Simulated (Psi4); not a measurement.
# GeH3S (SMILES [S][GeH3]) at UB3LYP/cc-pVDZ (sweep point 3)

Aim: the vertical ionisation energy of GeH3S at UB3LYP/cc-pVDZ (sweep point 3), from 2 runs. The job is set up through a Python script.

Program for the calculation: Psi4 1.11.

4 further runs of the same task are left out: 4 set aside as unsound or not needed.

**1. The system as given**

GeH3S: 5 atoms, total charge 0, spin state doublet. SMILES: `[S][GeH3]`. The coordinates come from a PBE0-D4/def2-TZVP relaxation.

Bond lengths: S1–Ge2 2.210 Å, Ge2–H3 1.536 Å, Ge2–H4 1.538 Å, Ge2–H5 1.536 Å. Angles: S1–Ge2–H3 110.7°, S1–Ge2–H4 104.4°, S1–Ge2–H5 110.7°, H3–Ge2–H4 110.3°, H3–Ge2–H5 110.4°, H4–Ge2–H5 110.3°.

**2. The energy at UB3LYP/cc-pVDZ (sweep point 3)**

run.py reads:

```python
import psi4

psi4.set_memory('1600 MB')
psi4.set_num_threads(1)
psi4.core.set_output_file('psi4.out', False)

geom = psi4.geometry("""
0 2
S      1.402000    -0.324400     1.480500
Ge    -0.107800     0.003300    -0.099700
H     -1.018500     1.187500     0.257300
H      0.717800     0.325900    -1.356400
H     -0.943600    -1.265900    -0.323200
units angstrom
symmetry c1
""")

psi4.set_options({
    'basis': 'cc-pVDZ',
    'reference': 'uks',
    'puream': True,
    'scf_type': 'pk',
    'dft_radial_points': 99,
    'dft_spherical_points': 590,
    'd_convergence': 0.0001,
    'e_convergence': 0.0001,
    'maxiter': 150,
})

E = psi4.energy("b3lyp")
print('E =', round(E, 9))
```

Started as:

```sh
$ python run.py
```

psi4.out:

```text
[...]
  Running in c1 symmetry.
[...]
  Nuclear repulsion =  164.574407384303015
[...]
  Multiplicity = 2
[...]
  Nalpha       = 26
  Nbeta        = 25
[...]
    Number of basis functions: 60
[...]
   @UKS iter   1: -2476.24379407274546   -2.82869e+00   1.94833e-02 DIIS/ADIIS
[...]
   @UKS iter   6: -2477.00057884295938   -4.19641e-05   1.51185e-05 DIIS
[...]
   @S^2 Observed:                7.529779505E-01
[...]
    Orbital Energies [Eh]
    ---------------------
    Alpha Occupied:
       1A   -398.802422     2A    -88.891292     3A    -49.845213
       4A    -44.367362     5A    -44.366664     6A    -44.366447
       7A     -7.953009     8A     -6.260060     9A     -5.923693
      10A     -5.912636    11A     -5.905478    12A     -4.432483
      13A     -4.429949    14A     -4.429232    15A     -1.250726
      16A     -1.249648    17A     -1.248704    18A     -1.246182
      19A     -1.246051    20A     -0.718101    21A     -0.553095
      22A     -0.375991    23A     -0.365467    24A     -0.335979
      25A     -0.300397    26A     -0.261125
    Alpha Virtual:
[...]
  @UKS Final Energy: -2477.00057884295938
   => Energetics <=
    Nuclear Repulsion Energy =            164.5744073843030151
    One-Electron Energy =               -3773.4757584186754684
    Two-Electron Energy =                1217.0684060471176053
    DFT Exchange-Correlation Energy =     -85.1676338557043096
    Empirical Dispersion Energy =           0.0000000000000000
    VV10 Nonlocal Energy =                  0.0000000000000000
    Total Energy =                      -2477.0005788429593849
[...]
 Multipole Moments:
 ------------------------------------------------------------------------------------
     Multipole            Electronic (a.u.)      Nuclear  (a.u.)        Total (a.u.)
 ------------------------------------------------------------------------------------
 L = 1.  Multiply by 2.5417464519 to convert [e a0] to [Debye]
 Dipole X            :         -2.3926327            2.0172797           -0.3753530
 Dipole Y            :          0.4826272           -0.4002054            0.0824217
 Dipole Z            :         -2.3491218            1.9523111           -0.3968107
 Magnitude           :                                                    0.5523965
[...]
```

The script printed:

```text
E = -2477.000578843
```

Wall time 23 s (1 thread of AMD EPYC 7R43 (Zen 3), shared host); peak memory 0.93 GiB.

**3. The singlet cation**

job.py reads:

```python
import psi4

psi4.set_memory(1600000000)
psi4.set_num_threads(1)
psi4.core.set_output_file('geh3s.out', False)

molecule = psi4.geometry("""
1 1
S      1.402000    -0.324400     1.480500
Ge    -0.107800     0.003300    -0.099700
H     -1.018500     1.187500     0.257300
H      0.717800     0.325900    -1.356400
H     -0.943600    -1.265900    -0.323200
symmetry c1
""")

options = {'basis': 'cc-pVDZ', 'reference': 'rks', 'puream': True, 'scf_type': 'pk', 'dft_radial_points': 99, 'dft_spherical_points': 590, 'd_convergence': 0.0001, 'e_convergence': 0.0001}
psi4.set_options(options)

e_tot, wfn = psi4.energy('b3lyp', return_wfn=True)
print('E =', round(e_tot, 9))
```

Started as:

```sh
$ python job.py
```

geh3s.out:

```text
[...]
  Running in c1 symmetry.
[...]
  Nuclear repulsion =  164.574407384303015
[...]
  Multiplicity = 1
[...]
  Nalpha       = 25
  Nbeta        = 25
[...]
    Number of basis functions: 60
[...]
   @RKS iter   1: -2475.81836695848187   -2.40326e+00   1.97764e-02 ADIIS/DIIS
[...]
   @RKS iter   8: -2476.60256797276270   -2.38593e-05   1.55885e-05 DIIS
[...]
    Orbital Energies [Eh]
    ---------------------
    Doubly Occupied:
       1A   -399.041825     2A    -89.219039     3A    -50.085090
       4A    -44.607584     5A    -44.606578     6A    -44.605777
       7A     -8.274933     8A     -6.499903     9A     -6.247878
      10A     -6.231858    11A     -6.224820    12A     -4.673561
      13A     -4.670240    14A     -4.667146    15A     -1.492180
      16A     -1.490449    17A     -1.487645    18A     -1.485295
      19A     -1.484772    20A     -0.985519    21A     -0.788949
      22A     -0.603642    23A     -0.594303    24A     -0.588320
      25A     -0.521470
[...]
  @RKS Final Energy: -2476.60256797276270
   => Energetics <=
    Nuclear Repulsion Energy =            164.5744073843030151
    One-Electron Energy =               -3760.1678761580760693
    Two-Electron Energy =                1203.8818435344596764
    DFT Exchange-Correlation Energy =     -84.8909427334494211
    Empirical Dispersion Energy =           0.0000000000000000
    VV10 Nonlocal Energy =                  0.0000000000000000
    Total Energy =                      -2476.6025679727626994
[...]
 Multipole Moments:
 ------------------------------------------------------------------------------------
     Multipole            Electronic (a.u.)      Nuclear  (a.u.)        Total (a.u.)
 ------------------------------------------------------------------------------------
 L = 1.  Multiply by 2.5417464519 to convert [e a0] to [Debye]
 Dipole X            :         -1.7263669            2.0172797            0.2909127
 Dipole Y            :          0.3938729           -0.4002054           -0.0063325
 Dipole Z            :         -1.8879822            1.9523111            0.0643289
 Magnitude           :                                                    0.2980076
[...]
```

Standard output:

```text
E = -2476.602567973
```

Run time: 15 s. Hardware: 1 thread of AMD EPYC 7R43 (Zen 3), shared host; peak memory 0.93 GiB.

**4. What came out**

Level: UB3LYP/cc-pVDZ (sweep point 3).

| quantity | value |
| --- | --- |
| doublet GeH3S: total energy | -2477.00058 Eh |
| doublet GeH3S: dipole moment | 1.40 D |
| doublet GeH3S: HOMO energy (highest over α and β) | -6.76 eV |
| doublet GeH3S: LUMO energy (lowest over α and β) | -4.67 eV |
| doublet GeH3S: ⟨S²⟩ | 0.753 |
| singlet cation: total energy | -2476.60257 Eh |
| singlet cation: HOMO energy | -14.19 eV |
| singlet cation: LUMO energy | -13.32 eV |
| singlet cation: HOMO–LUMO gap | 0.87 eV |
| vertical ionisation energy (to the singlet cation) | 10.830 eV |

**Reading.** The vertical ionisation energy comes to 10.83 eV (1045 kJ/mol). Only the singlet of the ionised species was computed; a triplet could lie lower.
